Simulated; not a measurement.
# MnPt: tests of the settings

The task, for MnPt: sweep the fraction of exact exchange in HSE06.

Computed with an electronic-structure code (DFT PBE, scalar-relativistic, plane waves, PAW for the base; runs at other levels say so in their headings and inputs, unless a step's input says otherwise).

### 1 The structure to begin with

Symmetry: P4/mmm, No. 123, tetragonal system. Conventional cell: a = 2.830 Å, b = 2.830 Å, c = 3.660 Å, α = 90.00°, β = 90.00°, γ = 90.00°. Mn (site symmetry 4/mmm) has 8 Pt at 2.71 Å and 4 Mn at 2.83 Å as nearest neighbours. Pt (site symmetry 4/mmm) has 8 Mn at 2.71 Å and 4 Pt at 2.83 Å as nearest neighbours.

Structure file:

```xyz
2
Lattice="2.8300 0.0000 0.0000 0.0000 2.8300 0.0000 0.0000 0.0000 3.6600" Properties=species:S:1:pos:R:3 pbc="T T T"
Mn    0.0000    0.0000    0.0000
Pt    1.4150    1.4150    1.8300
```

The structure comes from the Crystallography Open Database; it is used as listed.

### 2 The base run, which the others are set against

input.yaml reads:

```yaml
crystal:
  lattice:
    - [2.83, 0.0, 0.0]
    - [0.0, 2.83, 0.0]
    - [0.0, 0.0, 3.66]
  atoms:
    - { symbol: Mn, position: [0.0, 0.0, 0.0], spin: 4.05 }
    - { symbol: Pt, position: [0.5, 0.5, 0.5], spin: 0.42 }
basis:
  ecutwfc: 420
kpoints:
  mp_grid: { grid: [14, 14, 12] }
hamiltonian:
  xc: pbe
scf:
  occupations: { method: gaussian, width: 0.1 }
output:
  forces: true
  stress: true
  eigenvalues: true
  populations: true
  write_density: true
  write_potential: true
  elf: true
  volumetric_format: npy
magnetization:
  spin_polarized: true
```

Its results, from an earlier run: -8211.2303 eV/atom at zero smearing, pressure 4.70 GPa, largest force 0.000 eV/Å, no gap on the mesh, site moments Mn +3.75, Pt +0.39 μB, in 11 SCF cycles and 25 s.

### 3 Fraction of exact exchange in HSE06 set to 0.05

input.yaml reads:

```yaml
crystal:
  lattice:
    - [2.83, 0.0, 0.0]
    - [0.0, 2.83, 0.0]
    - [0.0, 0.0, 3.66]
  atoms:
    - { symbol: Mn, position: [0.0, 0.0, 0.0], spin: 4.13 }
    - { symbol: Pt, position: [0.5, 0.5, 0.5], spin: 0.42 }
basis:
  ecutwfc: 420
kpoints:
  mp_grid: { grid: [8, 8, 6] }
hamiltonian:
  xc: { preset: hse06, exx: 0.05 }
scf:
  occupations: { method: gaussian, width: 0.1 }
output:
  forces: true
  stress: true
  eigenvalues: true
  populations: true
magnetization:
  spin_polarized: true
```

Command:

```
dft run input.yaml --threads 1 --pin off --max-ram 2560MiB --backend cpu --events-out ev --progress --plain --runs-dir out
```

### 4 Fraction of exact exchange in HSE06 set to 0.1

input.yaml: that of step 3 with these lines changed.

```diff
@@ -13,3 +13,3 @@
 hamiltonian:
-  xc: { preset: hse06, exx: 0.05 }
+  xc: { preset: hse06, exx: 0.1 }
 scf:
```

### 5 Fraction of exact exchange in HSE06 set to 0.35

input.yaml: that of step 4 with these lines changed.

```diff
@@ -13,3 +13,3 @@
 hamiltonian:
-  xc: { preset: hse06, exx: 0.1 }
+  xc: { preset: hse06, exx: 0.35 }
 scf:
```

### 6 Fraction of exact exchange in HSE06: 0.5

input.yaml: that of step 5 with these lines changed.

```diff
@@ -13,3 +13,3 @@
 hamiltonian:
-  xc: { preset: hse06, exx: 0.35 }
+  xc: { preset: hse06, exx: 0.5 }
 scf:
```

(Steps that only read results are left out.)

What results come out of these runs, taken together? Wanted: gap on the mesh.

The runs gave:

| quantity | value |
| --- | --- |
| gap on the mesh (eV) by fraction of exact exchange in HSE06 | 0.05: metal; 0.1: metal; 0.35: metal; 0.5: metal |

In words: No run finds a gap on its mesh. The largest site moment goes from 3.94 μB (0.05) to 4.45 μB (0.5). Other magnetic orders or occupations could lie lower; they were not searched in full. Spin-orbit coupling is left out for Pt.

Cost: 5 of the runs behind this (inputs of 2 atoms) took 30 s to 2.6 min of wall time each (median 2.2 min), on one thread of Arm Neoverse V1 or Arm Neoverse V2. For example: PBE single point, 30 s. The hosts were shared with other jobs. The program was a development build.
